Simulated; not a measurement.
**SrMn3Sb3Rh3Se: a single point and what it writes**

Aim: for SrMn3Sb3Rh3Se, an interface of two films, find the forces, levels and charges of the stack. The atoms and the cell stay fixed.

All numbers below are computed with an electronic-structure code (DFT, PBE, no spin polarisation, plane waves, PAW).

## Step 1: The system as given

Cell: a = 4.427 Å, b = 4.444 Å, c = 15.079 Å, α = 89.90°, β = 89.83°, γ = 59.81°. First neighbours, in Å of the first eight atoms: Sb1: 4 Rh at 2.58 to 2.87, 6 Mn at 2.96 to 3.35; Sb2: 2 Rh at 2.31 to 2.53; Sb3: 1 Rh at 2.28, 3 Mn at 2.53 to 3.09, 1 Se at 2.95; Rh4: 3 Mn at 2.51 to 2.88, 1 Sr at 2.59, 1 Sb at 2.81; Rh5: 4 Sb at 2.53 to 2.87, 4 Mn at 2.55 to 2.83; Rh6: 2 Sb at 2.28 to 2.31, 1 Mn at 2.40; Mn7: 4 Rh at 2.51 to 2.88; Mn8: 4 Rh at 2.55 to 2.83, 2 Sb at 2.78 to 2.96.

The coordinates stand in the input below.

The run starts from a saved solution of this cell (checkpoint.read), perhaps found on another mesh.

## Step 2: The run

Contents of input.yaml:

```yaml
crystal:
  lattice:
    - [4.42743, 0.012101, 0.006443]
    - [2.224195, 3.847578, 0.004039]
    - [0.021849, 0.0032, 15.079269]
  atoms:
    - { symbol: Sb, position: [0.942017, 0.563189, 0.21481] }
    - { symbol: Sb, position: [0.236587, 0.957146, 0.443058] }
    - { symbol: Sb, position: [0.51739, 0.247962, 0.652233] }
    - { symbol: Rh, position: [0.001179, 0.527508, 0.028726] }
    - { symbol: Rh, position: [0.232407, 0.937044, 0.275581] }
    - { symbol: Rh, position: [0.691036, 0.194916, 0.507891] }
    - { symbol: Mn, position: [0.296847, 0.829411, 0.095416] }
    - { symbol: Mn, position: [0.544045, 0.242137, 0.337323] }
    - { symbol: Mn, position: [0.943856, 0.515069, 0.569109] }
    - { symbol: Sr, position: [0.539562, 0.608725, 0.911619] }
    - { symbol: Se, position: [0.916192, 0.879762, 0.811879] }
kpoints:
  mp_grid: { grid: [5, 5, 2], shift: [0.5, 0.5, 0.0] }
magnetization:
  spin_polarized: false
scf:
  occupations: { method: fermi_dirac }
  lower_state_search: "off"
  max_iter: 200
hamiltonian:
  pseudopotentials: { kind: paw }
  xc: pbe
basis:
  ecutwfc: 420
  fft_grid_basis: typed
output:
  forces: true
  stress: true
  eigenvalues: true
  bader: true
  populations: true
  elf: true
  write_potential: true
  volumetric_format: npy
  dos:
    e_range: [-12, 8]
    de: 0.05
    projected: { site_lists: { Mn: [Mn], Rh: [Rh], Sb: [Sb], Se: [Se], Sr: [Sr] } }
checkpoint:
  read: saved_state
```

On the command line:

```
$ dft run input.yaml --threads 2 --pin off --max-ram 2560MiB --backend cpu --events-out ev --progress --plain --runs-dir out
```

The log of the run (excerpt; [...] marks lines left out):

```text
Warning: checkpoint.read: basis.xc_grid differs: saved 1, current 2 (points along each axis for each point of the dense box; where the key is left out runs that use forces, runs that use the stress, dielectric runs by a finite field, finite-displacement phonons, runs of [...]
Warning: RAYON_NUM_THREADS=2 ignored (pool sized by the plan → 2); use --threads N
[...]
Pseudopotentials: kind: paw
Pseudopotential: Sb, paw, valence charge 15, recommended cutoff 420 eV (normal), Sb.paw
Pseudopotential: Rh, paw, valence charge 17, recommended cutoff 420 eV (normal), Rh.paw
Pseudopotential: Mn, paw, valence charge 15, recommended cutoff 420 eV (normal), Mn.paw
Pseudopotential: Sr, paw, valence charge 10, recommended cutoff 420 eV (normal), Sr.paw
Pseudopotential: Se, paw, valence charge 16, recommended cutoff 420 eV (normal), Se.paw
Functional definition: PBE
[...]
Crystal: 11 atoms, lattice volume = 256.467 Å³
Basis set: ecut = 420 eV, 5015 PW (Γ), exchange–correlation on 60×60×216 points (8 copies of the dense FFT grid, shifted against one another)
Bands: 101, of which v1, the nominal top of the filled ones, is band 84 counted from 1 (83 counted from 0)
Symmetry: 1 space group operations
Space group: P1 (ITA 1), of the structure as read, at distance tolerance 6.4e-5 Å
k-points: 26 of 50 (time reversal used)
[...]
SCF iter   1: F=—  HF=-59366.280764 eV  |F-HF|=—  |Δ(HF+E_count)|=         —  Δρ=8.20e-3  dr2=4.61e-1  ethr=2.66e-4  ⟨swp⟩=1.6  Hψ=13176  notcnv=0
[...]
SCF converged after 10 iterations
Free energy (F): -59366.294826 eV
[...]
E sigma→0 (E₀):  -59365.899904 eV
Entropy (-TS):   -0.789843 eV (-71.804 meV/atom)
Fermi energy:    10.800035 eV
[...]
--- Forces (eV/Å), atoms counted from 1 ---
  atom   1  Sb    -0.47183491     0.76833465    -0.73645098
  atom   2  Sb     3.62142596    -2.31456117    -0.56133676
  atom   3  Sb    -0.66985726    -0.03685637     4.76437172
  atom   4  Rh     0.88277991    -0.22376605     3.27507436
  atom   5  Rh    -0.03584180    -0.99310574    -0.93568890
  atom   6  Rh    -2.70269315     1.11042325    -3.72140422
  atom   7  Mn     0.03185205     0.55705422     0.19752999
  atom   8  Mn     0.49879610     0.19712884    -0.36990507
[...]
--- Stress (GPa, compression-positive) ---
       -2.090291      -2.160318      -2.619320
       -2.160317      -8.882381       1.677386
       -2.619318       1.677385       4.226372
  P = ⅓ Tr σ = -2.2488 GPa (-22.488 kbar)
--- Band table (eV; the first three rows and the last of 26) ---
[...]
--- Löwdin populations: 11 sites ---
  site symbol       q [e]
     0     Sb     15.0827
     1     Sb     14.9901
     2     Sb     14.8624
     3     Rh     17.4373
     4     Rh     17.0833
     5     Rh     17.1240
     6     Mn     14.6728
     7     Mn     14.5751
     8     Mn     14.6151
     9     Sr      8.4641
    10     Se     16.8308
  spilling = 0.007559 (of n_electrons = 167.000000)
--- Bader charges: 11 sites ---
  site symbol  charge [e]  shift [e]
     0     Sb      0.2012     0.0002
     1     Sb      0.3262     0.0018
     2     Sb      0.2691     0.0031
     3     Rh     -0.7940     0.0005
     4     Rh     -0.7704     0.0009
     5     Rh     -0.8773     0.0044
     6     Mn      0.3799     0.0004
     7     Mn      0.5171     0.0006
     8     Mn      0.4460     0.0006
     9     Sr      1.2725     0.0001
    10     Se     -0.9704     0.0000
  estimated error of the sums over rays = 5.3e-4 e
```

Wall time 6.6 min (2 threads of an Arm CPU, shared host); peak memory 0.92 GiB.

## Step 3: Forces on the atoms, stress on the cell

The largest forces, with each atom's nearest neighbour:

```csv
atom,force (eV/Å),nearest,distance (Å),direction
Sb3,4.811,Rh6,2.28,away from it
Rh6,4.731,Sb3,2.28,away from it
Sb2,4.334,Rh6,2.31,away from it
Rh4,3.399,Mn7,2.51,towards it
Sr10,1.587,Rh4,2.59,away from it
Rh5,1.365,Sb2,2.53,away from it
Sb1,1.164,Rh5,2.58,away from it
Se11,0.897,Sr10,2.83,away from it
```

Diagonalising the stress gives -9.57, -2.72, 5.55 GPa, so P = -2.25 GPa (positive in compression).

## Step 4: Density of states

States per cell by energy window, from dos.tsv and pdos.tsv (tetrahedra; eV from the Fermi level):

| from | to | total | Mn d | Rh d | Sb p | Se p |
| --- | --- | --- | --- | --- | --- | --- |
| -6.0 | -5.0 | 1.83 | 0.07 | 0.54 | 0.81 | 0.02 |
| -5.0 | -4.0 | 7.53 | 0.44 | 3.18 | 2.79 | 0.15 |
| -4.0 | -3.0 | 8.65 | 0.76 | 4.31 | 2.35 | 0.54 |
| -3.0 | -2.0 | 15.70 | 2.12 | 9.72 | 0.93 | 1.40 |
| -2.0 | -1.0 | 14.32 | 3.99 | 5.35 | 1.68 | 2.06 |
| -1.0 | 0.0 | 14.58 | 10.15 | 1.76 | 1.05 | 0.65 |
| 0.0 | 1.0 | 14.96 | 9.39 | 2.57 | 1.37 | 0.30 |
| 1.0 | 2.0 | 6.34 | 1.71 | 0.75 | 2.13 | 0.24 |
| 2.0 | 3.0 | 4.04 | 0.53 | 0.36 | 1.40 | 0.14 |
| 3.0 | 4.0 | 3.90 | 0.14 | 0.21 | 0.52 | 0.05 |

## Step 5: Charges

By element, from the tables in the log (a charge is positive for electrons lost): Löwdin charges also hold the electrons that the projection spills.

```csv
element,atoms,Bader charge (e),Bader volume (Å³),Löwdin charge (e)
Sb,3,+0.20 to +0.33,23.2 to 30.8,-0.08 to +0.14
Rh,3,-0.88 to -0.77,20.1 to 29.9,-0.44 to -0.08
Mn,3,+0.38 to +0.52,14.9 to 18.6,+0.33 to +0.43
Sr,1,+1.27,19.2,+1.54
Se,1,-0.97,37.2,-0.83
```

The Löwdin projection spills 0.8 % of the electrons and depends on the orbitals chosen; where it disagrees with Bader's partition, neither is an observable.

## Step 6: Fields in real space

Maps in the plane spanned by a and c at height 0.563 along b (axes of the input's cell), one cell: a runs left to right (13 points from zero), c bottom to top (26 points), 90° apart. Near the nuclei they are pseudo-fields.

Valence density. Ten steps from '0' (0.02 e/Å³) to '9' (21.70 e/Å³), finer at the low end (step k begins (100^(k/10) - 1)/99 of the way up):
```
2211123443222
0000145555310
0000135554200
1110012221001
1111000000001
0110000000000
0000000000000
0000110000000
0011111100000
3211111001234
8411000011489
6310001111367
1000011111111
0000011110000
0000011100000
0000011000000
0000111000000
1111111100000
3211111111223
8521100012379
7421000011368
2211000001123
1111111100111
5421111111135
8752111111368
7641100111257
```

ELF. Ten even steps from '0' (0.00) to '9' (0.86):
```
3221149997123
2210399249811
3421299889711
8874116884116
9987410000168
7764210000146
1111122100001
1235566542100
1366555654211
2135545531134
8413333321489
5212222331257
1112222333111
1112344433211
0012345432100
0011233221000
0112222211000
4433333333333
3455333335433
0135422354300
0235322354300
3454211135443
3333101123333
6434211133235
9853443343378
8743311111368
```

Atoms within 0.2 Å of the plane, in fractions of a and c: Sb at (0.94, 0.21), Rh at (0.00, 0.03), Mn at (0.94, 0.57), Sr at (0.54, 0.91).

Scans along the contacts give these minima of the density:

| contact | length (Å) | minimum at (fraction) | density (e/Å³) | ELF |
| --- | --- | --- | --- | --- |
| Sb3–Rh6 | 2.279 | 0.47 | 0.775 | 0.35 |
| Rh6–Mn9 | 2.396 | 0.53 | 0.541 | 0.33 |
| Sb3–Mn9 | 2.532 | 0.53 | 0.452 | 0.44 |
| Rh4–Sr10 | 2.589 | 0.50 | 0.363 | 0.14 |

Plane means along the normal (potential in eV from the Fermi level):

```
height (Å)  potential (eV)  density (e/Å³)
       0.0           -5.09           0.585
       0.8           -7.91           0.817
       1.6           -4.32           0.967
       2.4           -1.03           0.188
       3.2           -5.09           0.958
       4.0          -11.84           1.040
       4.8           -8.36           0.946
       5.6           -3.34           0.444
       6.3           -3.99           0.596
       7.1           -9.35           0.801
       7.9          -10.40           0.959
       8.7           -6.02           1.040
       9.5           -4.39           0.628
      10.3           -2.22           0.347
      11.1            2.72           0.101
      11.9           -0.23           0.572
      12.7           -2.24           0.417
      13.5           -9.85           0.403
      14.3           -4.85           0.297
```

## Step 7: What came out

| quantity | value |
| --- | --- |
| largest force | 4.811 eV/Å on Sb3 |
| pressure | -2.2 GPa |
| formation energy (elements from separate runs) | 0.56 eV/atom |
| character | metal |
| density of states, mean within 0.25 eV of the Fermi level | 26 per eV per cell |
| Bader charges | Sb +0.20 to +0.33, Rh -0.88 to -0.77, Mn +0.38 to +0.52, Sr +1.27, Se -0.97 e |

In words: The cell is metallic; within 0.25 eV of the Fermi level the density of states averages 26 per eV per cell, mostly Mn d (73 %) and Rh d (15 %). Forces reach 4.8 eV/Å, so the geometry is far from rest and the levels are not those of the relaxed cell. Against the elements' reference phases (Sb A7 rhombohedral, Rh fcc, alpha-Mn (A12), Sr fcc, Se trigonal (grey) selenium; separate runs with the same functional) the formation energy is 0.56 eV per atom, so at this geometry and without moments it is not bound against them. At -2.2 GPa the cell is stretched and would shrink, and unequal principal stresses would change its shape. By Bader's partition Sr gives up most (+1.27 e) and Se takes most (-0.97 e).

Limits of this run: an odd count of electrons without spin polarisation forces a partly filled band; no spin polarisation, so a magnetic state may lie lower; the k mesh is coarse for a cell without a gap.
